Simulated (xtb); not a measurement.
# C3H11GaSi (SMILES [CH3][Ga]([CH3])[CH2][SiH3]): GFN1-xTB

Aim: the vertical singlet–triplet gap of C3H11GaSi at GFN1-xTB, from 2 runs. 

Program for the calculation: xtb 6.7.1.

10 further runs of the same task are left out: 10 set aside as unsound or not needed.

### Step 1. The system as given

C3H11GaSi has 16 atoms, charge 0, and is taken as a singlet. As SMILES, `[CH3][Ga]([CH3])[CH2][SiH3]`. The shape comes from GFN2-xTB, which is rough for such elements, and wasn't checked as a minimum.

Bond lengths: Ga1–C2 2.046 Å, Ga1–C6 2.046 Å, Ga1–C10 2.047 Å, C10–Si11 1.897 Å, C2–H3 1.094 Å, C2–H4 1.095 Å, C2–H5 1.094 Å, C6–H7 1.094 Å, C6–H8 1.095 Å, C6–H9 1.094 Å, C10–H12 1.095 Å, C10–H13 1.095 Å, Si11–H14 1.472 Å, Si11–H15 1.472 Å, Si11–H16 1.469 Å. Some angles: C2–Ga1–C6 120.1°, C2–Ga1–C10 119.7°, C6–Ga1–C10 120.2°, Ga1–C10–Si11 109.5°, Ga1–C2–H3 111.4°, Ga1–C2–H4 111.1°, Ga1–C2–H5 111.2°, Ga1–C6–H7 110.6°, Ga1–C6–H8 111.1°, Ga1–C6–H9 111.9°.

### Step 2. Energy and gradient at GFN1-xTB

Contents of coord:

```
$coord
      0.549966994050      0.910866889331      0.875850264242  ga
      4.412945138010      0.902117457374      0.731664160933  c
      5.237980666760      0.699104179805      2.617346271652  h
      5.131796955817      2.664665013812     -0.077554360155  h
      5.113353228841     -0.667394575434     -0.417100350227  h
     -1.382825988956      4.257968698529      0.797275451980  c
     -0.981108009383      5.290193799584     -0.949190535138  h
     -0.822295425870      5.479695535361      2.369508690407  h
     -3.426092361208      3.970579149496      0.909544081044  h
     -1.372829337757     -2.443094625700      1.017428545499  c
     -2.128889862958     -3.528345441811     -2.314366482090  si
     -0.237122834118     -3.884558816303      1.972401642578  h
     -3.128951825372     -2.225511559711      2.089281203386  h
     -3.668449736691     -1.609933274614     -3.612041411871  h
      0.229941874844     -3.890435864551     -3.743812014541  h
     -3.527400578749     -5.925897667908     -2.266216260435  h
$end
```

The run is started by

```bash
xtb coord --gfn 1 --grad --chrg 0 -P 1 > run.log
```

Output:

```text
* xtb version 6.7.1
[...]
          :  # basis functions                  54          :
[...]
          :  # electrons                        30          :
[...]
          :  Hamiltonian                  GFN1-xTB          :
[...]
          :  net charge                          0          :
          :  unpaired electrons                  0          :
[...]
   *** convergence criteria satisfied after 10 iterations ***
[...]
         ::                     SUMMARY                     ::
         :::::::::::::::::::::::::::::::::::::::::::::::::::::
         :: total energy             -15.409176026310 Eh    ::
         :: gradient norm              0.024343882500 Eh/a0 ::
         :: HOMO-LUMO gap              5.349943989980 eV    ::
         ::.................................................::
         :: SCC energy               -15.585525535880 Eh    ::
         :: -> electrostatic           0.008419720249 Eh    ::
         :: repulsion energy           0.181757917306 Eh    ::
         :: dispersion energy         -0.005408407736 Eh    ::
         :: halogen bond corr.         0.000000000000 Eh    ::
         :: add. restraining           0.000000000000 Eh    ::
         :: total charge              -0.000000000000 e     ::
         :::::::::::::::::::::::::::::::::::::::::::::::::::::
[...]
        15        2.0000           -0.4028679             -10.9626 (HOMO)
        16                         -0.2062611              -5.6127 (LUMO)
[...]
     #   Z sym  total        # sym  WBO       # sym  WBO       # sym  WBO
 ---------------------------------------------------------------------------
     1  31 ga   3.007 --     6 c    0.862     2 c    0.861    10 c    0.739
                            11 si   0.146
     2   6 c    3.928 --     4 h    0.950     5 h    0.948     3 h    0.943
                             1 ga   0.861     6 c    0.109
     3   1 h    1.000 --     2 c    0.943
     4   1 h    1.001 --     2 c    0.950
     5   1 h    1.000 --     2 c    0.948
     6   6 c    3.929 --     9 h    0.953     8 h    0.945     7 h    0.943
                             1 ga   0.862     2 c    0.109
     7   1 h    1.000 --     6 c    0.943
     8   1 h    1.000 --     6 c    0.945
     9   1 h    1.001 --     6 c    0.953
    10   6 c    3.932 --    11 si   1.144    13 h    0.897    12 h    0.897
[...]
          | TOTAL ENERGY              -15.409176026310 Eh   |
          | GRADIENT NORM               0.024343882500 Eh/α |
          | HOMO-LUMO GAP               5.349943989980 eV   |
           -------------------------------------------------
[...]
```

Standard error:

```text
normal termination of xtb
```

Wall time 0.059 s (1 thread of Intel Xeon Platinum 8259CL at 2.50GHz (Skylake/Cascade Lake), shared host).

### Step 3. The triplet at the same level

Contents of mol.coord:

```
$coord
      0.549966994050      0.910866889331      0.875850264242  ga
      4.412945138010      0.902117457374      0.731664160933  c
      5.237980666760      0.699104179805      2.617346271652  h
      5.131796955817      2.664665013812     -0.077554360155  h
      5.113353228841     -0.667394575434     -0.417100350227  h
     -1.382825988956      4.257968698529      0.797275451980  c
     -0.981108009383      5.290193799584     -0.949190535138  h
     -0.822295425870      5.479695535361      2.369508690407  h
     -3.426092361208      3.970579149496      0.909544081044  h
     -1.372829337757     -2.443094625700      1.017428545499  c
     -2.128889862958     -3.528345441811     -2.314366482090  si
     -0.237122834118     -3.884558816303      1.972401642578  h
     -3.128951825372     -2.225511559711      2.089281203386  h
     -3.668449736691     -1.609933274614     -3.612041411871  h
      0.229941874844     -3.890435864551     -3.743812014541  h
     -3.527400578749     -5.925897667908     -2.266216260435  h
$end
```

The run is started by

```bash
xtb mol.coord --json -u 2 --grad --gfn 1 > run.log
```

Output:

```text
* xtb version 6.7.1
[...]
          :  # basis functions                  54          :
[...]
          :  # electrons                        30          :
[...]
          :  Hamiltonian                  GFN1-xTB          :
[...]
          :  net charge                          0          :
          :  unpaired electrons                  2          :
[...]
   *** convergence criteria satisfied after 17 iterations ***
[...]
         ::                     SUMMARY                     ::
         :::::::::::::::::::::::::::::::::::::::::::::::::::::
         :: total energy             -15.210271826380 Eh    ::
         :: gradient norm              0.094045702603 Eh/a0 ::
         :: HOMO-LUMO gap              0.370693036243 eV    ::
         ::.................................................::
         :: SCC energy               -15.386621335951 Eh    ::
         :: -> electrostatic           0.005400520427 Eh    ::
         :: repulsion energy           0.181757917306 Eh    ::
         :: dispersion energy         -0.005408407736 Eh    ::
         :: halogen bond corr.         0.000000000000 Eh    ::
         :: add. restraining           0.000000000000 Eh    ::
         :: total charge              -0.000000000005 e     ::
         :::::::::::::::::::::::::::::::::::::::::::::::::::::
[...]
        16        0.9992           -0.2062743              -5.6130 (HOMO)
        17        0.0008           -0.1926516              -5.2423 (LUMO)
[...]
     #   Z sym  total        # sym  WBO       # sym  WBO       # sym  WBO
 ---------------------------------------------------------------------------
     1  31 ga   2.573 --     6 c    0.669     2 c    0.668    10 c    0.519
                            11 si   0.215
     2   6 c    3.639 --     5 h    0.942     3 h    0.938     4 h    0.938
                             1 ga   0.668
     3   1 h    1.018 --     2 c    0.938
     4   1 h    1.015 --     2 c    0.938
     5   1 h    1.023 --     2 c    0.942
     6   6 c    3.640 --     9 h    0.946     8 h    0.938     7 h    0.933
                             1 ga   0.669
     7   1 h    1.027 --     6 c    0.933
     8   1 h    1.007 --     6 c    0.938
     9   1 h    1.017 --     6 c    0.946
    10   6 c    3.519 --    11 si   1.064    13 h    0.904    12 h    0.904
[...]
          | TOTAL ENERGY              -15.210271826380 Eh   |
          | GRADIENT NORM               0.094045702603 Eh/α |
          | HOMO-LUMO GAP               0.370693036243 eV   |
           -------------------------------------------------
[...]
```

Standard error:

```text
normal termination of xtb
```

It took 0.11 s on 1 thread of Intel Xeon Platinum 8259CL at 2.50GHz (Skylake/Cascade Lake), shared host.

### Step 4. What came out

Level: GFN1-xTB.

```
                                        quantity          value
                           singlet: total energy   -15.40918 Eh
                          singlet: dipole moment         1.43 D
                            singlet: HOMO energy      -10.96 eV
                            singlet: LUMO energy       -5.61 eV
                          singlet: HOMO–LUMO gap        5.35 eV
                      singlet: dispersion energy  -14.20 kJ/mol
               singlet: largest force on an atom     0.873 eV/Å
                           triplet: total energy   -15.21027 Eh
                          triplet: dipole moment         3.21 D
            triplet: HOMO energy (partly filled)       -5.61 eV
                            triplet: LUMO energy       -5.24 eV
                      triplet: dispersion energy  -14.20 kJ/mol
               triplet: largest force on an atom     3.185 eV/Å
vertical energy of the triplet above the singlet       5.412 eV
```

In words: The method runs without spin polarisation, so open shells lack the exchange term that lowers high spin: such gaps come out too high and can have the wrong sign. The largest force (singlet) is 0.87 eV/Å: the shape isn't a stationary point for this species at this level. At this shape the triplet lies 5.41 eV (125 kcal/mol) above the singlet. Mulliken charges (singlet) run from -0.27 on C10 to +0.35 on Ga1. Mulliken charges (triplet) run from -0.19 on C6 to +0.33 on Ga1.
